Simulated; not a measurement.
# CuO₂S, charge +1: a pair, distance and slip

How does the energy of CuO2S, charge +1 change over two coordinates at once? A grid of runs gives the map.

The runs use an electronic-structure code; RKS PBE-D4/def2-SVPD.

## (1) The system as given

4 atoms, charge 1, spin multiplicity 1.

Atoms are counted from 1 here; the program's logs count them from 0.

Bond lengths: Cu1–O4 1.884 Å, O2–S3 1.474 Å, S3–O4 1.536 Å. Angles: O2–S3–O4 114.1°, Cu1–O4–S3 128.6°.

Coordinates:

```
Cu   -0.8195   -0.4793   -1.7114
O    -0.5961    0.4529    1.4632
S     0.7306    0.2303    0.8606
O     0.6851   -0.2039   -0.6123
```

## (2) The minimum at this level

Contents of input.yaml:

```yaml
crystal:
  periodic: [false, false, false]
  atoms:
    - { symbol: Cu, position_ang: [-0.819538, -0.479314, -1.7114] }
    - { symbol: O, position_ang: [-0.596062, 0.452939, 1.463189] }
    - { symbol: S, position_ang: [0.730579, 0.230293, 0.86056] }
    - { symbol: O, position_ang: [0.685121, -0.203918, -0.612349] }
total_charge: 1
basis:
  gaussian: { orbitals: def2-SVPD }
hamiltonian:
  xc: pbe
  dispersion: d4
output:
  forces: true
relax:
  f_tol: 0.003
  max_steps: 120
```

Launch:

```bash
$ dft run input.yaml --threads 1 --pin off --max-ram 2560MiB --backend cpu --events-out ev --progress --plain --runs-dir out
```

The log of the run:

```text
Warning: RAYON_NUM_THREADS=1 ignored (pool sized by the plan → 1); use --threads N
The last accepted step is kept in <dir> (removed where the run ends without a failure and the disk answers)
Engine: dft, aarch64-unknown-linux-gnu
Functional definition: PBE
  parameter kappa = 0.804
  parameter beta = 0.06672455060314922
  exchange = pbe_x(kappa = kappa, mu = beta*pi^2/3)
  correlation = pbe_c(beta = beta)
1040 factors; their error is unknown
mean field evaluation 1: about -59502.7345 eV, gradient 1.4e2 eV
mean field evaluation 2: about -58306.4089 eV, gradient 4.8e2 eV
mean field evaluation 4: about -59526.2135 eV, gradient 6.9e1 eV
mean field evaluation 8: about -59526.2133 eV, gradient 6.9e1 eV
mean field evaluation 16: about -59534.1367 eV, gradient 1.5e-3 eV
mean field -59534.13667317 eV, -2187.8391690518 hartree, gradient 2.3e-5 eV, S^2 0.000000; 0 other end points of the search recorded, 0 dependent functions left out
the calculation of the forces begins
reference -59534.13673822 eV, -2187.8391714424 hartree; 30, 30 occupied and 77, 77 virtual orbitals, 1040 factors
relax step   1: F+E_penalty+E_count = -59534.23160921 eV  Δ(F+E_penalty+E_count) = +0.000e0 eV  max|allowed force component| = 1.804e-3 eV/Å  Δτ_max = 0.0000 Å  (68 SCF iters, accepted)
Total energy: -59534.23167426 eV, -2187.8426602776 hartree
Atom 0 at    -0.819538    -0.479314    -1.711400 Å, force    -0.000796    -0.000048    -0.000697 eV/Å
Atom 1 at    -0.596062     0.452939     1.463189 Å, force    -0.001554     0.000431     0.001769 eV/Å
Atom 2 at     0.730579     0.230293     0.860560 Å, force     0.000713    -0.000256    -0.001804 eV/Å
Atom 3 at     0.685121    -0.203918    -0.612349 Å, force     0.001637    -0.000127     0.000731 eV/Å
Dipole moment:    -0.145178    -0.137879    -0.481748 e Å
```

Run time: 8.2 s. Hardware: 1 thread of Arm Neoverse N1, shared host; peak memory 0.14 GiB.

## (3) The part SO2 alone, at the geometry typed

Contents of input.yaml:

```yaml
crystal:
  periodic: [false, false, false]
  atoms:
    - { symbol: O, position_ang: [-0.596062, 0.452939, 1.463189] }
    - { symbol: S, position_ang: [0.730579, 0.230293, 0.86056] }
    - { symbol: O, position_ang: [0.685121, -0.203918, -0.612349] }
basis:
  gaussian: { orbitals: def2-SVPD }
hamiltonian:
  xc: pbe
  dispersion: d4
output:
  forces: true
```

Launch:

```bash
$ dft run input.yaml --threads 1 --pin off --max-ram 2560MiB --backend cpu --events-out ev --progress --plain --runs-dir out
```

The log of the run:

```text
Warning: RAYON_NUM_THREADS=1 ignored (pool sized by the plan → 1); use --threads N
Engine: dft, aarch64-unknown-linux-gnu
Functional definition: PBE
  parameter kappa = 0.804
  parameter beta = 0.06672455060314922
  exchange = pbe_x(kappa = kappa, mu = beta*pi^2/3)
  correlation = pbe_c(beta = beta)
640 factors; their error is unknown
mean field evaluation 1: about -14901.3435 eV, gradient 8.1e1 eV
mean field evaluation 2: about -14809.4422 eV, gradient 2.1e2 eV
mean field evaluation 4: about -14904.6712 eV, gradient 6.7e1 eV
mean field evaluation 8: about -14913.6534 eV, gradient 6.0e-2 eV
mean field evaluation 16: about -14913.6326 eV, gradient 2.7e-5 eV
mean field -14913.63256250 eV, -548.0658878485 hartree, gradient 2.7e-5 eV, S^2 0.000000; 0 other end points of the search recorded, 0 dependent functions left out
the calculation of the forces begins
reference -14913.63260715 eV, -548.0658894896 hartree; 16, 16 occupied and 57, 57 virtual orbitals, 640 factors
Total energy: -14913.67604131 eV, -548.0674856656 hartree
Atom 0 at    -0.596062     0.452939     1.463189 Å, force    -0.526139     0.219406     0.682178 eV/Å
Atom 1 at     0.730579     0.230293     0.860560 Å, force     0.064686    -0.800998    -2.700312 eV/Å
Atom 2 at     0.685121    -0.203918    -0.612349 Å, force     0.461453     0.581592     2.018134 eV/Å
Dipole moment:     0.315601     0.062626     0.247375 e Å
```

Run time: 1.8 s. Hardware: 1 thread of Arm Neoverse N1, shared host; peak memory 0.087 GiB.

## (4) Reference: Cu+ by itself, as typed

Contents of input.yaml:

```yaml
crystal:
  periodic: [false, false, false]
  atoms:
    - { symbol: Cu, position_ang: [-0.819538, -0.479314, -1.7114] }
total_charge: 1
basis:
  gaussian: { orbitals: def2-SVPD }
hamiltonian:
  xc: pbe
```

Launch:

```bash
$ dft run input.yaml --threads 1 --pin off --max-ram 2560MiB --backend cpu --events-out ev --progress --plain --runs-dir out
```

The log of the run:

```text
Warning: RAYON_NUM_THREADS=1 ignored (pool sized by the plan → 1); use --threads N
Engine: dft, aarch64-unknown-linux-gnu
Functional definition: PBE
  parameter kappa = 0.804
  parameter beta = 0.06672455060314922
  exchange = pbe_x(kappa = kappa, mu = beta*pi^2/3)
  correlation = pbe_c(beta = beta)
372 factors; their error is unknown
mean field evaluation 1: about -44594.2971 eV, gradient 1.2e2 eV
mean field evaluation 2: about -43799.0739 eV, gradient 2.6e2 eV
mean field evaluation 4: about -44618.4895 eV, gradient 1.9e0 eV
mean field evaluation 8: about -44618.4787 eV, gradient 4.5e-2 eV
mean field -44618.47873596 eV, -1639.6988500553 hartree, gradient 3.4e-5 eV, S^2 0.000000; 0 other end points of the search recorded, 0 dependent functions left out
reference -44618.47874057 eV, -1639.6988502247 hartree; 14, 14 occupied and 20, 20 virtual orbitals, 372 factors
Total energy: -44618.47874057 eV, -1639.6988502247 hartree
```

Wall time 0.73 s (1 thread of Arm Neoverse N1, shared host); peak memory 0.069 GiB.

## (5) Plan of the scan

The axes are (1) separation of O4 and Cu1 along their line in the relaxed pair: 15 values from 1.582 to 4.182 Å; (2) sideways slip of Cu1: 15 values from −3.00 Å.

Nothing else is relaxed (both partners rigid). Energies count from the ion and the molecule far apart, frozen as in the relaxed pair, each in its own basis (no counterpoise correction). Points are written as (first, second).

Below, 3 of the grid's runs; all are launched alike.

## (6) Grid point (2.567 Å, −1.71 Å)

Contents of input.yaml:

```yaml
crystal:
  periodic: [false, false, false]
  atoms:
    - { symbol: Cu, position_ang: [-0.335908, -0.999399, -3.41449] }
    - { symbol: O, position_ang: [-0.596062, 0.452939, 1.463189] }
    - { symbol: S, position_ang: [0.730579, 0.230293, 0.86056] }
    - { symbol: O, position_ang: [0.685121, -0.203918, -0.612349] }
total_charge: 1
basis:
  gaussian: { orbitals: def2-SVPD }
hamiltonian:
  xc: pbe
  dispersion: d4
output:
  forces: true
```

Launch:

```bash
$ dft run input.yaml --threads 1 --pin off --max-ram 2560MiB --backend cpu --events-out ev --progress --plain --runs-dir out
```

The log of the run:

```text
Warning: RAYON_NUM_THREADS=1 ignored (pool sized by the plan → 1); use --threads N
Engine: dft, aarch64-unknown-linux-gnu
Functional definition: PBE
  parameter kappa = 0.804
  parameter beta = 0.06672455060314922
  exchange = pbe_x(kappa = kappa, mu = beta*pi^2/3)
  correlation = pbe_c(beta = beta)
1040 factors; their error is unknown
mean field evaluation 1: about -59502.1222 eV, gradient 1.3e2 eV
mean field evaluation 2: about -58498.0100 eV, gradient 4.0e2 eV
mean field evaluation 4: about -59520.2531 eV, gradient 9.0e1 eV
mean field evaluation 8: about -59520.2530 eV, gradient 9.0e1 eV
mean field evaluation 16: about -59532.8615 eV, gradient 2.3e-3 eV
mean field -59532.86152503 eV, -2187.7923082221 hartree, gradient 1.1e-5 eV, S^2 0.000000; 0 other end points of the search recorded, 0 dependent functions left out
the calculation of the forces begins
reference -59532.86160165 eV, -2187.7923110378 hartree; 30, 30 occupied and 77, 77 virtual orbitals, 1040 factors
Total energy: -59532.93686300 eV, -2187.7950768412 hartree
Atom 0 at    -0.335908    -0.999399    -3.414490 Å, force     0.181773     0.175367     0.612804 eV/Å
Atom 1 at    -0.596062     0.452939     1.463189 Å, force    -0.065000     0.104084     0.344588 eV/Å
Atom 2 at     0.730579     0.230293     0.860560 Å, force    -0.341496    -0.509689    -1.761746 eV/Å
Atom 3 at     0.685121    -0.203918    -0.612349 Å, force     0.224723     0.230238     0.804353 eV/Å
Dipole moment:    -0.027660    -0.425201    -1.439434 e Å
```

Run time: 7 s. Hardware: 1 thread of Arm Neoverse N1, shared host; peak memory 0.13 GiB.

Energy on the map's scale: −18.0 kcal/mol.

## (7) The run at (3.205 Å, 0.86 Å)

input.yaml, as its differences from that of step 6:

```diff
@@ -3,3 +3,3 @@
   atoms:
-    - { symbol: Cu, position_ang: [-0.335908, -0.999399, -3.41449] }
+    - { symbol: Cu, position_ang: [-2.38997, -0.462447, -1.830319] }
     - { symbol: O, position_ang: [-0.596062, 0.452939, 1.463189] }
```

Launch:

```bash
$ dft run input.yaml --threads 1 --pin off --max-ram 2560MiB --backend cpu --events-out ev --progress --plain --runs-dir out
```

The log of the run:

```text
Warning: RAYON_NUM_THREADS=1 ignored (pool sized by the plan → 1); use --threads N
Engine: dft, aarch64-unknown-linux-gnu
Functional definition: PBE
  parameter kappa = 0.804
  parameter beta = 0.06672455060314922
  exchange = pbe_x(kappa = kappa, mu = beta*pi^2/3)
  correlation = pbe_c(beta = beta)
1040 factors; their error is unknown
mean field evaluation 1: about -59502.1892 eV, gradient 1.3e2 eV
mean field evaluation 2: about -58475.4129 eV, gradient 3.9e2 eV
mean field evaluation 4: about -59520.4172 eV, gradient 9.0e1 eV
mean field evaluation 8: about -59520.4159 eV, gradient 9.0e1 eV
mean field evaluation 16: about -59532.8390 eV, gradient 1.1e-3 eV
mean field -59532.83896253 eV, -2187.7914790653 hartree, gradient 2.3e-5 eV, S^2 0.000000; 0 other end points of the search recorded, 0 dependent functions left out
the calculation of the forces begins
reference -59532.83903466 eV, -2187.7914817162 hartree; 30, 30 occupied and 77, 77 virtual orbitals, 1040 factors
Total energy: -59532.92572779 eV, -2187.7946676301 hartree
Atom 0 at    -2.389970    -0.462447    -1.830319 Å, force     0.534335     0.077244     0.320666 eV/Å
Atom 1 at    -0.596062     0.452939     1.463189 Å, force    -0.586400     0.110619     0.308152 eV/Å
Atom 2 at     0.730579     0.230293     0.860560 Å, force     0.269114    -0.598691    -1.993993 eV/Å
Atom 3 at     0.685121    -0.203918    -0.612349 Å, force    -0.217049     0.410828     1.365175 eV/Å
Dipole moment:    -0.861914    -0.199152    -0.769097 e Å
```

It took 6.9 s on 1 thread of Arm Neoverse N1, shared host; peak memory 0.13 GiB.

That is −17.8 kcal/mol from the zero.

## (8) The run at (1.883 Å, 0.00 Å)

input.yaml, as its differences from that of step 7:

```diff
@@ -3,3 +3,3 @@
   atoms:
-    - { symbol: Cu, position_ang: [-2.38997, -0.462447, -1.830319] }
+    - { symbol: Cu, position_ang: [-0.8191, -0.479234, -1.71108] }
     - { symbol: O, position_ang: [-0.596062, 0.452939, 1.463189] }
```

Launch:

```bash
$ dft run input.yaml --threads 1 --pin off --max-ram 2560MiB --backend cpu --events-out ev --progress --plain --runs-dir out
```

The log of the run:

```text
Warning: RAYON_NUM_THREADS=1 ignored (pool sized by the plan → 1); use --threads N
Engine: dft, aarch64-unknown-linux-gnu
Functional definition: PBE
  parameter kappa = 0.804
  parameter beta = 0.06672455060314922
  exchange = pbe_x(kappa = kappa, mu = beta*pi^2/3)
  correlation = pbe_c(beta = beta)
1040 factors; their error is unknown
mean field evaluation 1: about -59502.7319 eV, gradient 1.4e2 eV
mean field evaluation 2: about -58306.3391 eV, gradient 4.8e2 eV
mean field evaluation 4: about -59526.2173 eV, gradient 6.9e1 eV
mean field evaluation 8: about -59526.2169 eV, gradient 6.9e1 eV
mean field evaluation 16: about -59534.1367 eV, gradient 1.5e-3 eV
mean field -59534.13666739 eV, -2187.8391688393 hartree, gradient 2.3e-5 eV, S^2 0.000000; 0 other end points of the search recorded, 0 dependent functions left out
the calculation of the forces begins
reference -59534.13673244 eV, -2187.8391712300 hartree; 30, 30 occupied and 77, 77 virtual orbitals, 1040 factors
Total energy: -59534.23167219 eV, -2187.8426602013 hartree
Atom 0 at    -0.819100    -0.479234    -1.711080 Å, force    -0.004995    -0.000920    -0.004112 eV/Å
Atom 1 at    -0.596062     0.452939     1.463189 Å, force    -0.001539     0.000392     0.001637 eV/Å
Atom 2 at     0.730579     0.230293     0.860560 Å, force     0.001210     0.000186    -0.000254 eV/Å
Atom 3 at     0.685121    -0.203918    -0.612349 Å, force     0.005324     0.000342     0.002728 eV/Å
Dipole moment:    -0.145062    -0.137852    -0.481644 e Å
```

Wall time 7.6 s (1 thread of Arm Neoverse N1, shared host); peak memory 0.13 GiB.

That is −47.9 kcal/mol from the zero.

## (9) Energy over the grid

225 points were computed. Energies in kcal/mol, from the ion and the molecule far apart, frozen as in the relaxed pair, each in its own basis (no counterpoise correction):

```
sideways slip of Cu1 (Å) ↓, separation of O4 and Cu1 along their line in the relaxed pair (Å) →  1.582  1.647  1.753  1.883  2.032  2.197  2.376  2.567  2.770  2.983  3.205  3.437  3.677  3.926  4.182
                                                                                           3.00  −43.7  −43.0  −41.0  −37.9  −34.0  −29.8  −25.7  −22.0  −18.6  −15.7  −13.2  −11.0   −9.2   −7.8   −6.6
                                                                                           2.57  −43.3  −43.7  −42.7  −40.2  −36.5  −32.2  −28.0  −24.0  −20.3  −17.1  −14.3  −12.0  −10.0   −8.3   −7.0
                                                                                           2.14  −42.0  −42.8  −42.4  −40.5  −37.4  −33.4  −29.3  −25.3  −21.6  −18.3  −15.3  −12.8  −10.6   −8.9   −7.4
                                                                                           1.71  −41.0  −41.8  −41.8  −40.5  −37.8  −34.2  −30.3  −26.4  −22.7  −19.3  −16.2  −13.5  −11.2   −9.3   −7.8
                                                                                           1.29  −40.9  −42.3  −42.9  −41.9  −39.6  −36.0  −32.0  −27.9  −23.9  −20.3  −17.1  −14.2  −11.8   −9.7   −8.1
                                                                                           0.86  −39.6  −42.8  −45.2  −45.0  −42.7  −38.9  −34.3  −29.7  −25.3  −21.3  −17.8  −14.7  −12.2  −10.1   −8.4
                                                                                           0.43  −32.2  −39.4  −45.6  −47.3  −45.4  −41.3  −36.2  −31.0  −26.1  −21.9  −18.1  −15.0  −12.4  −10.2   −8.5
                                                                                           0.00  −27.8  −37.3  −45.3  −47.9  −46.0  −41.7  −36.4  −31.0  −26.0  −21.7  −18.0  −14.8  −12.3  −10.1   −8.4
                                                                                          −0.43  −37.4  −42.9  −47.0  −47.1  −44.2  −39.6  −34.4  −29.2  −24.6  −20.6  −17.1  −14.2  −11.8   −9.8   −8.1
                                                                                          −0.86  −46.1  −46.7  −45.9  −43.4  −39.6  −35.1  −30.5  −26.1  −22.1  −18.6  −15.7  −13.1  −10.9   −9.1   −7.7
                                                                                          −1.29  −43.1  −41.8  −39.5  −36.5  −32.9  −29.2  −25.5  −22.1  −19.0  −16.2  −13.8  −11.6   −9.8   −8.3   −7.1
                                                                                          −1.71  −34.1  −32.8  −30.8  −28.4  −25.8  −23.1  −20.5  −18.0  −15.7  −13.6  −11.7  −10.1   −8.6   −7.4   −6.4
                                                                                          −2.14  −25.0  −24.2  −22.9  −21.3  −19.6  −17.8  −16.0  −14.3  −12.7  −11.1   −9.8   −8.5   −7.4   −6.4   −5.6
                                                                                          −2.57  −18.0  −17.5  −16.7  −15.7  −14.7  −13.5  −12.3  −11.2  −10.1   −9.0   −8.0   −7.1   −6.3   −5.5   −4.9
                                                                                          −3.00  −13.0  −12.7  −12.2  −11.6  −10.9  −10.2   −9.4   −8.7   −7.9   −7.2   −6.5   −5.9   −5.3   −4.7   −4.3
```

On the same grid, largest force on an atom (eV/Å):

```csv
"sideways slip of Cu1 (Å) ↓, separation of O4 and Cu1 along their line in the relaxed pair (Å) →",1.582,1.647,1.753,1.883,2.032,2.197,2.376,2.567,2.770,2.983,3.205,3.437,3.677,3.926,4.182
3.00,4.7,4.6,4.4,4.2,4.0,3.8,3.7,3.5,3.3,3.2,3.1,3.0,3.0,2.9,2.9
2.57,4.8,4.7,4.4,4.2,3.9,3.7,3.5,3.3,3.2,3.1,3.0,2.9,2.9,2.8,2.8
2.14,4.5,4.3,4.0,3.8,3.5,3.3,3.2,3.0,2.9,2.9,2.8,2.8,2.7,2.7,2.7
1.71,3.8,3.6,3.3,3.0,2.8,2.7,2.6,2.6,2.6,2.6,2.6,2.6,2.6,2.6,2.6
1.29,2.9,2.6,2.3,2.1,2.0,2.0,2.0,2.1,2.2,2.2,2.3,2.4,2.4,2.5,2.5
0.86,2.7,1.9,1.5,1.2,1.2,1.3,1.4,1.6,1.8,2.0,2.1,2.2,2.3,2.4,2.4
0.43,6.0,3.8,1.5,0.5,0.9,1.2,1.2,1.4,1.6,1.8,2.0,2.1,2.2,2.3,2.4
0.00,7.8,4.9,1.9,0.0,0.9,1.3,1.3,1.3,1.6,1.7,1.9,2.0,2.1,2.2,2.3
−0.43,4.9,2.9,0.9,0.5,1.1,1.3,1.3,1.5,1.6,1.8,1.9,2.0,2.1,2.2,2.3
−0.86,1.0,0.6,0.8,1.2,1.3,1.3,1.5,1.6,1.7,1.8,2.0,2.1,2.1,2.2,2.3
−1.29,1.1,1.2,1.3,1.3,1.4,1.5,1.6,1.7,1.8,1.9,2.0,2.1,2.2,2.2,2.3
−1.71,1.3,1.4,1.4,1.5,1.6,1.7,1.8,1.9,1.9,2.0,2.1,2.2,2.2,2.3,2.3
−2.14,1.5,1.6,1.6,1.7,1.8,1.8,1.9,2.0,2.0,2.1,2.2,2.2,2.3,2.3,2.3
−2.57,1.7,1.8,1.8,1.9,1.9,2.0,2.0,2.1,2.1,2.2,2.2,2.3,2.3,2.3,2.4
−3.00,1.9,1.9,2.0,2.0,2.0,2.1,2.1,2.2,2.2,2.2,2.3,2.3,2.3,2.4,2.4
```

## (10) What came out

| quantity | value |
| --- | --- |
| lowest point | (1.883 Å, 0.00 Å), −47.9 kcal/mol |
| highest computed point | (4.182 Å, −3.00 Å), 43.6 kcal/mol above the lowest |
| largest force on an atom (eV/Å) | 0.0 at (1.883 Å, 0.00 Å) to 7.8 at (1.582 Å, 0.00 Å); 0.0 at the lowest point |
| time for the whole task | 29 min on 1 thread, shared host |

What this shows: The lowest computed point is at (1.883 Å, 0.00 Å), −47.9 kcal/mol from the ion and the molecule far apart, frozen as in the relaxed pair, each in its own basis (no counterpoise correction). The highest computed point, (4.182 Å, −3.00 Å), lies 43.6 kcal/mol above the lowest. Round the minimum the valley is somewhat tilted: raising the first coordinate shifts the best value of sideways slip of Cu1 upwards (coupling k₁₂/√(k₁₁k₂₂) about −0.4). No counterpoise correction was made, so wells between separate parts tend to come out somewhat too deep.
